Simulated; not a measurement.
# F on a two-dimensional sheet of InSe of the M2X2 type: a line through a two-coordinate scan, part 2 of 2

Aim: follow the energy of F on a two-dimensional sheet of InSe of the M2X2 type (4 atoms of substrate and one adsorbate in a 1 × 1 cell) along one coordinate, position of F5 along the first surface vector, from above Se3, with the other held at position of F5 along the second surface vector, from above Se3 = 0.222.

DFT PBE+D3(BJ), scalar-relativistic, plane waves, PAW.

**4. Grid point (1/9, 2/9) of the map's two axes**

The input, input.yaml:

```yaml
crystal:
  lattice:
    - [4.0270577838, 0.0, 0.0]
    - [-2.0135288919, 3.4875343433, 0.0]
    - [0.0, 0.0, 22.3860500679]
  atoms:
    - { symbol: In, position: [0.0, 0.0, 0.3614133557] }
    - { symbol: In, position: [0.0, 0.0, 0.2365505561] }
    - { symbol: Se, position: [0.3333333333, 0.6666666667, 0.4192812059] }
    - { symbol: Se, position: [0.3333333333, 0.6666666667, 0.1786827059] }
    - { symbol: F, position: [0.4444444444, 0.8888888889, 0.5175566941], spin: 1.0 }
basis:
  ecutwfc: 420
kpoints:
  mp_grid: { grid: [9, 9, 1] }
hamiltonian:
  xc: pbe
  pseudopotentials: { kind: paw, paw: { folder: soft_1 } }
  dispersion: d3bj
scf:
  occupations: { method: gaussian, width: 0.05 }
output:
  forces: true
  eigenvalues: true
  populations: true
magnetization:
  spin_polarized: true
efield:
  axis: 3
  dipole_correction: true
  ramp_width: 0.04
```

Command:

```sh
$ dft run input.yaml --threads 1 --pin off --max-ram 3072MiB --backend cpu --events-out ev --progress --plain --runs-dir out
```

Log, cut to the lines that bear on the results:

```text
Warning: RAYON_NUM_THREADS=1 ignored (pool sized by the plan → 1); use --threads N
[...]
Pseudopotentials: kind: paw
Pseudopotential: In, paw, valence charge 13, recommended cutoff 420 eV (normal), <dir>
Pseudopotential: Se, paw, valence charge 16, recommended cutoff 420 eV (normal), <dir>
Pseudopotential: F, paw, valence charge 7, recommended cutoff 420 eV (normal), <dir>
Functional definition: PBE
[...]
Crystal: 5 atoms, lattice volume = 314.401 Å³
Basis set: ecut = 420 eV, 6195 PW (Γ), exchange–correlation on 54×54×300 points (8 copies of the dense FFT grid, shifted against one another)
Bands: 40, of which v1, the nominal top of the filled ones, is band 33 counted from 1 (32 counted from 0)
Symmetry: 2 space group operations
k-points: 25 of 81 (time reversal used)
[...]
Starting moments: Σ|m| = 1 μB on 1 of 5 sites
[...]
Free energy (F): -22942.612408 eV
[...]
E sigma→0 (E₀):  -22942.612406 eV
Entropy (-TS):   -0.000004 eV (-0.001 meV/atom)
Fermi energy:    -1.904798 eV
Dipole field:    D = -0.190274 V/Å  (p = -0.330600 e·Å, saw-weighted, corrected)
Work function:   Φ+ = 9.4509 eV   Φ− = 5.1914 eV
Levels:          The Fermi level and band energies are counted from a zero that moves with the ramp; work functions are not
[...]
--- Forces (eV/Å), atoms counted from 1 ---
  atom   1  In     0.00000000    -0.07598228     0.31186711
  atom   2  In     0.00000000     0.00585394    -0.08644443
  atom   3  Se     0.00000000     0.38245394     1.08287597
  atom   4  Se     0.00000000    -0.00227971    -0.00493648
  atom   5  F      0.00000000    -0.31006139    -1.30343929
[...]
--- Band table (eV; the first three rows and the last of 50) ---
[...]
--- Löwdin populations: 5 sites ---
  site symbol       q [e]    m [muB]
     0     In     12.7924     0.0832
     1     In     12.7562     0.0618
     2     Se     15.8014     0.2070
     3     Se     16.1755     0.0727
     4      F      7.3130     0.5626
  spilling = 0.002486 (of n_electrons = 65.000000)
```

Run time: 56 s. Hardware: 1 thread of Intel Xeon 6975P-C (Granite Rapids), shared host; peak memory 0.8 GiB.

This gives gap on the mesh 0.23 eV (a mesh can miss band crossings, so it may be none); dipole along +c -0.331 e·Å per cell.

**5. Point (4/9, 2/9) of the map's two axes**

input.yaml, as its differences from that of step 4:

```diff
@@ -10,3 +10,3 @@
     - { symbol: Se, position: [0.3333333333, 0.6666666667, 0.1786827059] }
-    - { symbol: F, position: [0.4444444444, 0.8888888889, 0.5175566941], spin: 1.0 }
+    - { symbol: F, position: [0.7777777778, 0.8888888889, 0.5175566941], spin: 1.0 }
 basis:
```

Command:

```sh
$ dft run input.yaml --threads 1 --pin off --max-ram 3072MiB --backend cpu --events-out ev --progress --plain --runs-dir out
```

Log, cut to the lines that bear on the results:

```text
Warning: RAYON_NUM_THREADS=1 ignored (pool sized by the plan → 1); use --threads N
[...]
[... 5 set-up lines as earlier in the session ...]
[...]
Crystal: 5 atoms, lattice volume = 314.401 Å³
Basis set: ecut = 420 eV, 6195 PW (Γ), exchange–correlation on 54×54×300 points (8 copies of the dense FFT grid, shifted against one another)
Bands: 40, of which v1, the nominal top of the filled ones, is band 33 counted from 1 (32 counted from 0)
[... 1 set-up line as earlier in the session ...]
k-points: 25 of 81 (time reversal used)
[...]
Starting moments: Σ|m| = 1 μB on 1 of 5 sites
[...]
Free energy (F): -22942.322194 eV
[...]
E sigma→0 (E₀):  -22942.322194 eV
Entropy (-TS):   -0.000000 eV (-0.000 meV/atom)
Fermi energy:    -2.201108 eV
Dipole field:    D = -0.183313 V/Å  (p = -0.318504 e·Å, saw-weighted, corrected)
Work function:   Φ+ = 9.6270 eV   Φ− = 5.5234 eV
Levels:          The Fermi level and band energies are counted from a zero that moves with the ramp; work functions are not
[...]
--- Forces (eV/Å), atoms counted from 1 ---
  atom   1  In    -0.06969158    -0.04023645     0.49456469
  atom   2  In     0.02767982     0.01598095    -0.06452605
  atom   3  Se     0.37189050     0.21471108     0.50797216
  atom   4  Se     0.00260900     0.00150631    -0.00912908
  atom   5  F     -0.33249698    -0.19196722    -0.92891277
[...]
--- Band table (eV; the first three rows and the last of 50) ---
[...]
--- Löwdin populations: 5 sites ---
  site symbol       q [e]    m [muB]
     0     In     12.7693     0.0493
     1     In     12.7560     0.0393
     2     Se     15.8871     0.1719
     3     Se     16.1752     0.0564
     4      F      7.2634     0.6783
  spilling = 0.002294 (of n_electrons = 65.000000)
```

It took 55 s on 1 thread of Intel Xeon 6975P-C (Granite Rapids), shared host; peak memory 0.8 GiB.

From the log: gap on the mesh 0.29 eV (a mesh can miss band crossings, so it may be none); dipole along +c -0.319 e·Å per cell.

**6. The run at (6/9, 2/9) of the map's two axes**

input.yaml, as its differences from that of step 5:

```diff
@@ -10,3 +10,3 @@
     - { symbol: Se, position: [0.3333333333, 0.6666666667, 0.1786827059] }
-    - { symbol: F, position: [0.7777777778, 0.8888888889, 0.5175566941], spin: 1.0 }
+    - { symbol: F, position: [1.0, 0.8888888889, 0.5175566941], spin: 1.0 }
 basis:
```

Command:

```sh
$ dft run input.yaml --threads 1 --pin off --max-ram 3072MiB --backend cpu --events-out ev --progress --plain --runs-dir out
```

Log, cut to the lines that bear on the results:

```text
Warning: RAYON_NUM_THREADS=1 ignored (pool sized by the plan → 1); use --threads N
[...]
[... 5 set-up lines as earlier in the session ...]
[...]
Crystal: 5 atoms, lattice volume = 314.401 Å³
Basis set: ecut = 420 eV, 6195 PW (Γ), exchange–correlation on 54×54×300 points (8 copies of the dense FFT grid, shifted against one another)
Bands: 40, of which v1, the nominal top of the filled ones, is band 33 counted from 1 (32 counted from 0)
[... 1 set-up line as earlier in the session ...]
k-points: 41 of 81 (time reversal used)
[...]
Starting moments: Σ|m| = 1 μB on 1 of 5 sites
[...]
Free energy (F): -22942.179460 eV
[...]
E sigma→0 (E₀):  -22942.178947 eV
Entropy (-TS):   -0.001027 eV (-0.205 meV/atom)
Fermi energy:    -2.302138 eV
Dipole field:    D = -0.181183 V/Å  (p = -0.314803 e·Å, saw-weighted, corrected)
Work function:   Φ+ = 9.6903 eV   Φ− = 5.6343 eV
Levels:          The Fermi level and band energies are counted from a zero that moves with the ramp; work functions are not
[...]
--- Forces (eV/Å), atoms counted from 1 ---
  atom   1  In     0.05111468    -0.03245386     0.56900196
  atom   2  In    -0.02977357     0.01660258    -0.06860923
  atom   3  Se    -0.30611435     0.13393036     0.20781501
  atom   4  Se    -0.00275337     0.00136123    -0.01011773
  atom   5  F      0.28752020    -0.11943819    -0.69806820
[...]
--- Band table (eV; the first three rows and the last of 82) ---
[...]
--- Löwdin populations: 5 sites ---
  site symbol       q [e]    m [muB]
     0     In     12.7670     0.0364
     1     In     12.7563     0.0355
     2     Se     15.9083     0.1573
     3     Se     16.1734     0.0592
     4      F      7.2488     0.7018
  spilling = 0.002249 (of n_electrons = 65.000000)
```

Wall time 1.9 min (1 thread of Intel Xeon 6975P-C (Granite Rapids), shared host); peak memory 1 GiB.

From the log: work function 9.69 eV (top face), 5.63 eV (bottom face); gap on the mesh 0.10 eV, too small against the smearing to count; dipole along +c -0.315 e·Å per cell.

**7. Point (8/9, 2/9) of the map's two axes**

input.yaml, as its differences from that of step 6:

```diff
@@ -10,3 +10,3 @@
     - { symbol: Se, position: [0.3333333333, 0.6666666667, 0.1786827059] }
-    - { symbol: F, position: [1.0, 0.8888888889, 0.5175566941], spin: 1.0 }
+    - { symbol: F, position: [1.2222222222, 0.8888888889, 0.5175566941], spin: 1.0 }
 basis:
```

Command:

```sh
$ dft run input.yaml --threads 1 --pin off --max-ram 3072MiB --backend cpu --events-out ev --progress --plain --runs-dir out
```

Log, cut to the lines that bear on the results:

```text
Warning: RAYON_NUM_THREADS=1 ignored (pool sized by the plan → 1); use --threads N
[...]
[... 5 set-up lines as earlier in the session ...]
[...]
Crystal: 5 atoms, lattice volume = 314.401 Å³
Basis set: ecut = 420 eV, 6195 PW (Γ), exchange–correlation on 54×54×300 points (8 copies of the dense FFT grid, shifted against one another)
Bands: 40, of which v1, the nominal top of the filled ones, is band 33 counted from 1 (32 counted from 0)
[... 1 set-up line as earlier in the session ...]
k-points: 41 of 81 (time reversal used)
[...]
Starting moments: Σ|m| = 1 μB on 1 of 5 sites
[...]
Free energy (F): -22942.465395 eV
[...]
E sigma→0 (E₀):  -22942.465395 eV
Fermi energy:    -2.063145 eV
Dipole field:    D = -0.188339 V/Å  (p = -0.327237 e·Å, saw-weighted, corrected)
Work function:   Φ+ = 9.5680 eV   Φ− = 5.3518 eV
Levels:          The Fermi level and band energies are counted from a zero that moves with the ramp; work functions are not
[...]
--- Forces (eV/Å), atoms counted from 1 ---
  atom   1  In     0.06823492    -0.05780855     0.42169048
  atom   2  In    -0.01891039     0.01392095    -0.06967475
  atom   3  Se    -0.34177266     0.29939886     0.78851704
  atom   4  Se    -0.00144382     0.00087607    -0.00748368
  atom   5  F      0.29389894    -0.25639373    -1.13304759
[...]
--- Band table (eV; the first three rows and the last of 82) ---
[...]
--- Löwdin populations: 5 sites ---
  site symbol       q [e]    m [muB]
     0     In     12.7776     0.0646
     1     In     12.7560     0.0476
     2     Se     15.8499     0.1876
     3     Se     16.1757     0.0610
     4      F      7.2865     0.6311
  spilling = 0.002374 (of n_electrons = 65.000000)
```

It took 98 s on 1 thread of Intel Xeon 6975P-C (Granite Rapids), shared host; peak memory 0.99 GiB.

From the log: gap on the mesh 0.34 eV (a mesh can miss band crossings, so it may be none); dipole along +c -0.327 e·Å per cell.

**8. The line in numbers**

The summary covers parts 1 to 2.

```
position of F5 along the first surface vector, from above Se3  step  energy (eV)  slope (eV per unit fraction)  band gap on the k-mesh (eV)  magnetic moment (μB per cell)  dipole moment (e·Å)
                                                        0.000     3        0.040                         −0.70                         0.28                          1.000               −0.331
                                                        0.111     4        0.000                          0.00                         0.23                          1.000               −0.331
                                                        0.222     –        0.040                          0.70                         0.28                          1.000               −0.331
                                                        0.333     –        0.147                          1.18                         0.34                          1.000               −0.327
                                                        0.444     5        0.290                          1.34                         0.29                          1.000               −0.319
                                                        0.556     –        0.433                          1.16                         0.10                          0.993               −0.315
                                                        0.667     6        0.433                         −1.16                         0.10                          0.993               −0.315
                                                        0.778     –        0.290                         −1.34                         0.29                          1.000               −0.319
                                                        0.889     7        0.147                         −1.18                         0.34                          1.000               −0.327
```

Energies count from the lowest point of the line. Rows without a step come from runs not printed here or follow by symmetry. Slopes come from the forces (and the stress, where the cell changes), not from differences of energies.

What this shows: Of the points computed the energy is lowest at 0.111. A fit to energies and slopes at the lowest point and its two neighbours puts the minimum at 0.1111, with a curvature of about 6.6 eV per (unit fraction)². The highest point computed, at 0.556, lies 0.433 eV above the lowest. This is one cut through a surface in two coordinates; the map's lowest point lies off it. The host is rigid and the atom is kept to this plane, so wells and barriers of the map are not those of diffusion. 

Spin-orbit coupling is left out, though the cell holds In; it can move the gap.
